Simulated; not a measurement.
# SrTiO3: band edges up the ladder, part 2 of 2

Aim: the gap, band edges and levels at named points of SrTiO3.

unnamed code; DFT PBEsol, scalar-relativistic, plane waves, PAW. The steps go on from the part before. Steps at another level of theory say so in their titles or inputs.

## Step 4: The run at HSE06

Input file input.yaml:

```yaml
crystal:
  lattice:
    - [3.8911204487, 0.0, 0.0]
    - [0.0, 3.8911204487, 0.0]
    - [0.0, 0.0, 3.8911204487]
  atoms:
    - { symbol: Sr, position: [0.5, 0.5, 0.5] }
    - { symbol: Ti, position: [0.0, 0.0, 0.0] }
    - { symbol: O, position: [0.5, 0.0, 0.0] }
    - { symbol: O, position: [0.0, 0.5, 0.0] }
    - { symbol: O, position: [0.0, 0.0, 0.5] }
basis:
  ecutwfc: 420
kpoints:
  mp_grid: { grid: [4, 4, 4] }
  band_path:
    path: [[0.0, 0.0, 0.0], [0.0, 0.5, 0.0], [0.5, 0.5, 0.0], [0.5, 0.5, 0.5]]
    npoints: 1
hamiltonian:
  xc: hse06
scf:
  occupations: { method: fixed }
  n_extra_bands: 5
output:
  eigenvalues: true
```

Run with:

```console
$ dft run input.yaml --threads 2 --pin off --max-ram 5120MiB --backend cpu --events-out ev --progress --plain --runs-dir out
```

What it wrote:

```text
Warning: RAYON_NUM_THREADS=2 ignored (pool sized by the plan → 2); use --threads N
scf.n_extra_bands = 5 over 20 filled bands (N_el = 40.0): the run solves 25 bands
Engine: dft, aarch64-unknown-linux-gnu
Pseudopotentials: kind: paw
Pseudopotential: Sr, paw, valence charge 10, recommended cutoff 420 eV (normal), Sr.paw
Pseudopotential: Ti, paw, valence charge 12, recommended cutoff 420 eV (normal), Ti.paw
Pseudopotential: O, paw, valence charge 6, recommended cutoff 420 eV (normal), O.paw
Functional definition: HSE06
  parameter a = 0.25
  parameter omega = 0.11/bohr
  exchange = pbe_x - a*pbe_x_sr(omega) + a*exact_x_sr(omega)
  correlation = pbe_c
davidson cushion auto → on  (no smearing: the cushion is to keep the highest requested band from converging to the state above it; pin scf.eigensolver.cushion to override)
Crystal: 5 atoms, lattice volume = 58.915 Å³
Basis set: ecut = 420 eV, 1189 PW (Γ)
Bands: 25, of which v1, the nominal top of the filled ones, is band 20 counted from 1 (19 counted from 0)
Symmetry: 48 space group operations
Space group: Pm-3m (ITA 221), of the structure as read, at distance tolerance 3.9e-5 Å
k-points: 10 of 64
Non-local potential: Sr, projectors of the file, l = 0: 3, l = 1: 2, l = 2: 2
Non-local potential: Ti, projectors of the file, l = 0: 3, l = 1: 2, l = 2: 3, l = 3: 1
Non-local potential: O, projectors of the file, l = 0: 2, l = 1: 2, l = 2: 1
PAW form: soft (Blöchl's): semilocal exchange-correlation on the pseudo side does not see the compensation charge
PAW frozen core: Sr, regenerated for the run's functional, and the local potential with it (the file was generated under x = pbe(κ = 0.804, μ = 0.2195149727645171), c = pbe(β = 0.06672455060314922))
PAW frozen core: Ti, regenerated for the run's functional, and the local potential with it (the file was generated under x = pbe(κ = 0.804, μ = 0.2195149727645171), c = pbe(β = 0.06672455060314922))
PAW frozen core: O, regenerated for the run's functional, and the local potential with it (the file was generated under x = pbe(κ = 0.804, μ = 0.2195149727645171), c = pbe(β = 0.06672455060314922))
PAW one-centre angular grid: Sr, 110 points (default); XC on 64 Gauss nodes
PAW one-centre angular grid: Ti, 590 points (default); XC on 64 Gauss nodes
PAW one-centre angular grid: O, 110 points (default); XC on 96 Gauss nodes
Initial density: superposition of atomic densities (neutral atoms: chi_scale 0, normalization atom), corrected by the library's trained network
Initial wavefunctions: pseudopotential atomic-orbital guess
Functional: x = pbe(κ = 0.804, μ = 0.2195149727645171), c = pbe(β = 0.06672455060314922), warm-up for x = pbe(κ = 0.804, μ = 0.2195149727645171) + 0.25 (exact − pbe) at short range (hse, ω = 0.20786987370883472 Å⁻¹), c = pbe(β = 0.06672455060314922); HSE06 as pw.x's `hse` composes it (authors' and Libxc's form: `xc: wpbeh`)
SCF iter   1: F=—  HF=-7754.432368 eV  |F-HF|=—  |Δ(HF+E_count)|=         —  Δρ=1.69e-3  dr2=6.45e-4  ethr=1.77e-3  ⟨swp⟩=7.5  Hψ=1124  notcnv=0
preconditioner: auto → none  [insulator: Δε(μ)=1.894 eV  Ē_g=12.327 eV  n_scr=18 (ndim 8)  ℏωp=26.5 eV  f_vac=0.000]
SCF iter   2: F=-7754.433733 eV  HF=-7754.433675 eV  |F-HF|=5.77e-5  |Δ(HF+E_count)|=   1.31e-3  Δρ=8.17e-4  dr2=1.43e-4  ethr=1.61e-6  ⟨swp⟩=6.0  Hψ=1007  notcnv=0  defer=2
SCF 1 stopped early in 2 iterations: F = -7754.433733 eV  dr2 = 1.43e-4
Initial density: handed on by an earlier stage of this run
Initial wavefunctions: those handed on with the density
Functional: x = pbe(κ = 0.804, μ = 0.2195149727645171) + 0.25 (exact − pbe) at short range (hse, ω = 0.20786987370883472 Å⁻¹), c = pbe(β = 0.06672455060314922); HSE06 as pw.x's `hse` composes it (authors' and Libxc's form: `xc: wpbeh`)
Exchange kernel: α = 0.2500, screened, ω = 0.2079 Å⁻¹, Wigner–Seitz truncation, v(0) = 1032.0943 eV·Å³, q-mesh 4×4×4, nearest image of the exchange supercell L = 15.56 Å, pair-density grid 20×20×20, without the augmentation charges, whose exchange is taken in its separable form by FFT convolution over the k-point mesh (sized by the pseudopotential files, 27×27×27 at the most), smooth part of the exact exchange by density-matrix convolution
Frozen-core exchange: fock
SCF iter   1: F=—  HF=-7756.334162 eV  |F-HF|=—  |Δ(HF+E_count)|=         —  Δρ=2.72e-2  dr2=6.46e-1  ethr=3.56e-6  ⟨swp⟩=8.3  Hψ=1316  notcnv=0
preconditioner: auto → none  [insulator: Δε(μ)=4.154 eV  Ē_g=15.262 eV  n_scr=18 (ndim 8)  ℏωp=26.5 eV  f_vac=0.000]
SCF iter   2: F=—  HF=-7756.258810 eV  |F-HF|=—  |Δ(HF+E_count)|=   7.54e-2  Δρ=2.75e-2  dr2=4.70e-1  ethr=3.56e-6  ⟨swp⟩=7.2  Hψ=1198  notcnv=0  defer=1
SCF iter   3: F=—  HF=-7756.161886 eV  |F-HF|=—  |Δ(HF+E_count)|=   9.69e-2  Δρ=3.97e-3  dr2=1.15e-2  ethr=3.56e-6  ⟨swp⟩=5.8  Hψ=1052  notcnv=0
SCF iter   4: F=—  HF=-7756.186616 eV  |F-HF|=—  |Δ(HF+E_count)|=   2.47e-2  Δρ=2.60e-3  dr2=5.10e-3  ethr=3.56e-6  ⟨swp⟩=3.8  Hψ=802  notcnv=0
iter 5 solved again at ethr=2.92e-7 eV; its pass at ethr=3.56e-6 eV (dr2=1.17e-4 eV) is discarded
SCF iter   5: F=—  HF=-7756.185379 eV  |F-HF|=—  |Δ(HF+E_count)|=   1.24e-3  Δρ=7.77e-4  dr2=1.41e-4  ethr=2.92e-7  ⟨swp⟩=2.3  Hψ=1261  notcnv=0
SCF iter   6: F=-7756.185666 eV  HF=-7756.185684 eV  |F-HF|=1.75e-5  |Δ(HF+E_count)|=   3.05e-4  Δρ=2.79e-4  dr2=2.42e-5  ethr=2.92e-7  ⟨swp⟩=3.0  Hψ=707  notcnv=0
SCF 2 stopped early in 6 iterations: F = -7756.185666 eV  dr2 = 2.42e-5
hybrid outer 1: dexx = +2.910e-2 eV, tail = 1.29e-4 eV
Exchange kernel: α = 0.2500, screened, ω = 0.2079 Å⁻¹, Wigner–Seitz truncation, v(0) = 1032.0943 eV·Å³, q-mesh 4×4×4, nearest image of the exchange supercell L = 15.56 Å, pair-density grid 20×20×20, without the augmentation charges, whose exchange is taken in its separable form by FFT convolution over the k-point mesh (sized by the pseudopotential files, 27×27×27 at the most), smooth part of the exact exchange by density-matrix convolution
Frozen-core exchange: fock
SCF iter   1: F=—  HF=-7756.184800 eV  |F-HF|=—  |Δ(HF+E_count)|=         —  Δρ=6.11e-5  dr2=8.78e-7  ethr=1.61e-6  ⟨swp⟩=3.0  Hψ=584  notcnv=0
preconditioner: auto → none  [insulator: Δε(μ)=3.353 eV  Ē_g=14.535 eV  n_scr=18 (ndim 8)  ℏωp=26.5 eV  f_vac=0.001]
SCF iter   2: F=—  HF=-7756.184803 eV  |F-HF|=—  |Δ(HF+E_count)|=   2.74e-6  Δρ=4.29e-5  dr2=4.61e-7  ethr=1.68e-9  ⟨swp⟩=4.4  Hψ=948  notcnv=0
iter 3 solved again at ethr=1.02e-10 eV; its pass at ethr=1.12e-9 eV (dr2=4.07e-8 eV) is discarded
SCF iter   3: F=-7756.184803 eV  HF=-7756.184803 eV  |F-HF|=4.51e-9  |Δ(HF+E_count)|=   5.70e-8  Δρ=1.57e-5  dr2=4.54e-8  ethr=1.02e-10  ⟨swp⟩=2.1  Hψ=1150  notcnv=0
SCF 3 converged in 3 iterations: F = -7756.184803 eV  dr2 = 4.54e-8
hybrid outer 2: dexx = +2.012e-6 eV, tail = 1.40e-7 eV, Δε = 8.42e-3 eV (about 3.40e-4 eV left of the loop's levels)
NSCF: frozen V_eff on 4 k-points
hybrid SCF converged: 2 outer / 9 inner (+2 warm-up), last move |dexx| = 2.01e-6 eV, tail = 1.40e-7 eV
Stability not checked: this state was not tested for a lower state beside it, because the functional holds exact exchange (a hybrid, or Hartree-Fock), whose exchange loop this test does not read (fock_operator; see scf.lower_state_search)
Free energy (F): -7756.184802 eV
Frozen-core exchange: fock
Harris-Foulkes:  -7756.184802 eV  (|F-HF|=4.51e-9)
Internal energy: -7756.184802 eV  (E = F + TS)
E sigma→0 (E₀):  -7756.184802 eV
Fermi energy:    9.122048 eV
--- Per-component energies (eV) ---
  E_band       = -285.291859
  E_kinetic    = 1051.695187
  E_local      = -2357.937432  (includes V_loc(G=0)·N_el)
  E_nonlocal   = 340.920312
  E_hartree    = 823.338981
  E_xc         = -398.626323
  E_vxc        = -456.662165  (∫ρ·V_xc dr)
  E_exx        = -121.897338  (= α·E_x^exact, valence–valence)
  E_paw        = -4191.446363  (= ΣΔE_a)
  E_vpaw       = -266.197911  (= ΣTr[D̂ρ^β])
  E_aug_tail   = 0.007566  (compensation charges beyond the density's cutoff)
  E_ewald      = -2901.615460
  E_core_change = -0.623933  (= ΣΔE_core)
  E_smearing   = -0.000000  (= −TS)
  E_closure    = -0.000000  (closes the sum)
  Σ components = -7756.184802   (vs F -7756.184802, Δ=0.00e0)
--- Band table (eV; the first three rows and the last of 10) ---
  k-point 0: bands = ["-51.5707", "-26.1914", "-26.1914", "-26.1914", "-25.4028", "-10.0231", "-8.9662", "-8.9662", "-6.1593", "-6.1593", "-6.1593", "5.9705", "5.9705", "5.9705", "7.8360", "7.8360", "7.8360", "8.7506", "8.7506", "8.7506", "12.4743", "12.4743", "12.4743", "14.9616", "14.9616"]
  k-point 1: bands = ["-51.5700", "-26.2390", "-26.1887", "-26.1887", "-25.3791", "-10.0350", "-8.9451", "-8.8536", "-6.1286", "-6.1286", "-5.8772", "5.1844", "5.9506", "5.9506", "7.1910", "7.1910", "7.3327", "7.3970", "8.4850", "8.4850", "12.5670", "13.6213", "13.6213", "14.9751", "16.4071"]
  k-point 2: bands = ["-51.5694", "-26.2850", "-26.1862", "-26.1862", "-25.3568", "-10.1434", "-8.9238", "-8.5780", "-6.0975", "-6.0975", "-5.6306", "4.3032", "5.9776", "5.9776", "6.4420", "6.5932", "6.5932", "7.0142", "8.3268", "8.3268", "12.6646", "14.6306", "14.6306", "14.9830", "17.4344"]
  k-point 9: bands = ["-51.5667", "-26.2578", "-26.2578", "-26.2578", "-25.3311", "-8.5444", "-8.5444", "-8.5444", "-6.4636", "-6.4636", "-6.4636", "3.9306", "4.4777", "4.4777", "5.0670", "5.0670", "5.0670", "9.1220", "9.1220", "9.1220", "15.4641", "15.4641", "15.4641", "17.8510", "17.8510"]
```

Run time: 27 s. Hardware: 2 threads of Arm Neoverse V1, shared host; peak memory 0.99 GiB.

Levels at named points, in eV from the top of the last band filled by count:

```csv
point,band 18,band 19,band 20,band 21,band 22,band 23
Γ,-0.37,-0.37,-0.37,3.35,3.35,3.35
X,-2.11,-0.80,-0.80,3.54,5.51,5.51
M,-1.71,-1.71,-0.09,5.53,5.53,6.10
R,0.00,0.00,0.00,6.34,6.34,6.34
```

## Step 5: All levels side by side

```csv
level,k mesh,gap (eV),least direct gap (eV),top at,bottom at,CPU time (s)
PBEsol on the hybrid's mesh,4×4×4,1.83,2.17,R,Γ,1.9
HSE06,4×4×4,3.35,3.72,R,Γ,52
```

Gaps are by band count over the mesh and the named points; a gap of 0 means that the bands overlap or touch.

## Step 6: Summary of results

The summary covers parts 1 to 2.

```
  quantity              value
gap, HSE06  3.35 eV, indirect
```

**Reading.** At HSE06 the gap is 3.35 eV, from R to Γ.
